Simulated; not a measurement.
# CH8P2Si: vertical spin-state energies from a Python script

Aim: vertical spin-state energies, for CH8P2Si, run from a script. SMILES: C[SiH](P)P.

Computed with an electronic-structure code, driven from Python. Level of theory: MP2/cc-pVTZ.

### 1 Starting point

Bond lengths: C1–Si2 1.866 Å, Si2–P3 2.207 Å, Si2–P4 2.207 Å, C1–H5 1.109 Å, C1–H6 1.109 Å, C1–H7 1.109 Å, Si2–H8 1.470 Å, P3–H9 1.453 Å, P3–H10 1.453 Å, P4–H11 1.453 Å, P4–H12 1.453 Å. Angles (14 of 18 angles, heavy atoms first): C1–Si2–P3 109.4°, C1–Si2–P4 109.4°, P3–Si2–P4 109.5°, C1–Si2–H8 109.5°, P3–Si2–H8 109.5°, P4–Si2–H8 109.5°, Si2–C1–H5 109.4°, Si2–C1–H6 109.4°, Si2–C1–H7 109.4°, Si2–P3–H9 93.7°, Si2–P3–H10 93.7°, Si2–P4–H11 93.6°, Si2–P4–H12 93.6°, H5–C1–H6 109.5°.

No structure file is read: the coordinates are typed or built in the script.

### 2 Script

Input file spin_ch8p2si.py:

```python
# -*- coding: utf-8 -*-
import dft as az

geometry = (
    az.Crystal.molecule()
    .atom("C", (-1.3937, -0.9704, 0.5117))
    .atom("Si", (-0.0566, -0.0742, -0.4322))
    .atom("P", (1.8098, -1.25, -0.3572))
    .atom("P", (0.2838, 1.9061, 0.4812))
    .atom("H", (-1.0772, -1.0996, 1.5671))
    .atom("H", (-1.5665, -1.9652, 0.0524))
    .atom("H", (-2.3308, -0.378, 0.476))
    .atom("H", (-0.4734, 0.0968, -1.8316))
    .atom("H", (2.6296, -0.1577, -0.8522))
    .atom("H", (2.0534, -0.9498, 1.0431))
    .atom("H", (1.0828, 2.3853, -0.6332))
    .atom("H", (-0.9613, 2.4566, -0.0253))
)

calculation = (
    geometry.calculation()
    .basis(gaussian="cc-pVTZ")
    .correlation("mp2")
)
found = {}
for unpaired in [0, 2]:
    rep = calculation.spin("collinear", total=unpaired).run().report
    s = unpaired / 2
    found[unpaired] = rep["free_energy_ev"]
    print(f"2S+1 = {unpaired + 1}: E = {found[unpaired]:.5f} eV, <S^2> = {abs(rep['mean_field']['state']['spin_squared']):.3f} (pure state {s * (s + 1):.2f})")
lowest = min(found, key=found.get)
for unpaired, e in found.items():
    print(f"multiplicity {unpaired + 1}: {96.485332 * (e - found[lowest]):.1f} kJ/mol above the lowest")
```

### 3 The calls as engine input

The package turns the script's settings into the engine's input (first run):

```yaml
crystal:
  periodic: [false, false, false]
  atoms:
    - { symbol: C, position_ang: [-1.3937, -0.9704, 0.5117] }
    - { symbol: Si, position_ang: [-0.0566, -0.0742, -0.4322] }
    - { symbol: P, position_ang: [1.8098, -1.25, -0.3572] }
    - { symbol: P, position_ang: [0.2838, 1.9061, 0.4812] }
    - { symbol: H, position_ang: [-1.0772, -1.0996, 1.5671] }
    - { symbol: H, position_ang: [-1.5665, -1.9652, 0.0524] }
    - { symbol: H, position_ang: [-2.3308, -0.378, 0.476] }
    - { symbol: H, position_ang: [-0.4734, 0.0968, -1.8316] }
    - { symbol: H, position_ang: [2.6296, -0.1577, -0.8522] }
    - { symbol: H, position_ang: [2.0534, -0.9498, 1.0431] }
    - { symbol: H, position_ang: [1.0828, 2.3853, -0.6332] }
    - { symbol: H, position_ang: [-0.9613, 2.4566, -0.0253] }
basis:
  gaussian:
    orbitals: cc-pVTZ
magnetization:
  spin_polarized: true
  initial_magnetization: 0.0
correlation:
  method: mp2
```

### 4 Running it

Command:

```
$ python spin_ch8p2si.py
```

The log of the run:

```text
2S+1 = 1: E = -27582.20881 eV, <S^2> = 0.000 (pure state 0.00)
2S+1 = 3: E = -27576.46260 eV, <S^2> = 2.019 (pure state 2.00)
multiplicity 1: 0.0 kJ/mol above the lowest
multiplicity 3: 554.4 kJ/mol above the lowest
```

Wall time 2.8 min (1 thread of Arm Neoverse V1, shared host); peak memory 0.76 GiB.

### 5 Inputs of later runs

The engine's inputs for the other runs:

Run 2, against run 1:

```diff
@@ -21 +21 @@
-  initial_magnetization: 0.0
+  initial_magnetization: 2.0
```

Lines on the test bed's own set-up are left out of the output.

A comment line of the script is reworded here; the code is as run.

### 6 The runs side by side

One row for each of the 2 runs:

```csv
run,2S+1,energy from run 1 (eV),<S²>,iterations in all,CPU time (s)
1,1,0.0000,0.00,11,17
2,3,5.7462,2.02,147,150
```

### 7 Summary of results

| quantity | value |
| --- | --- |
| runs compared | 2 |
| lowest | run 1 (2S+1 = 1) |
| next above it by | 5.746 eV |

In words: In order: multiplicity 1 (+0.00 eV) and multiplicity 3 (+5.75 eV), all at the one geometry. The geometry is a force-field or estimated start, not a minimum of this method, and the basis set is short of its limit. All parts are taken at fixed geometry, without zero-point energy.
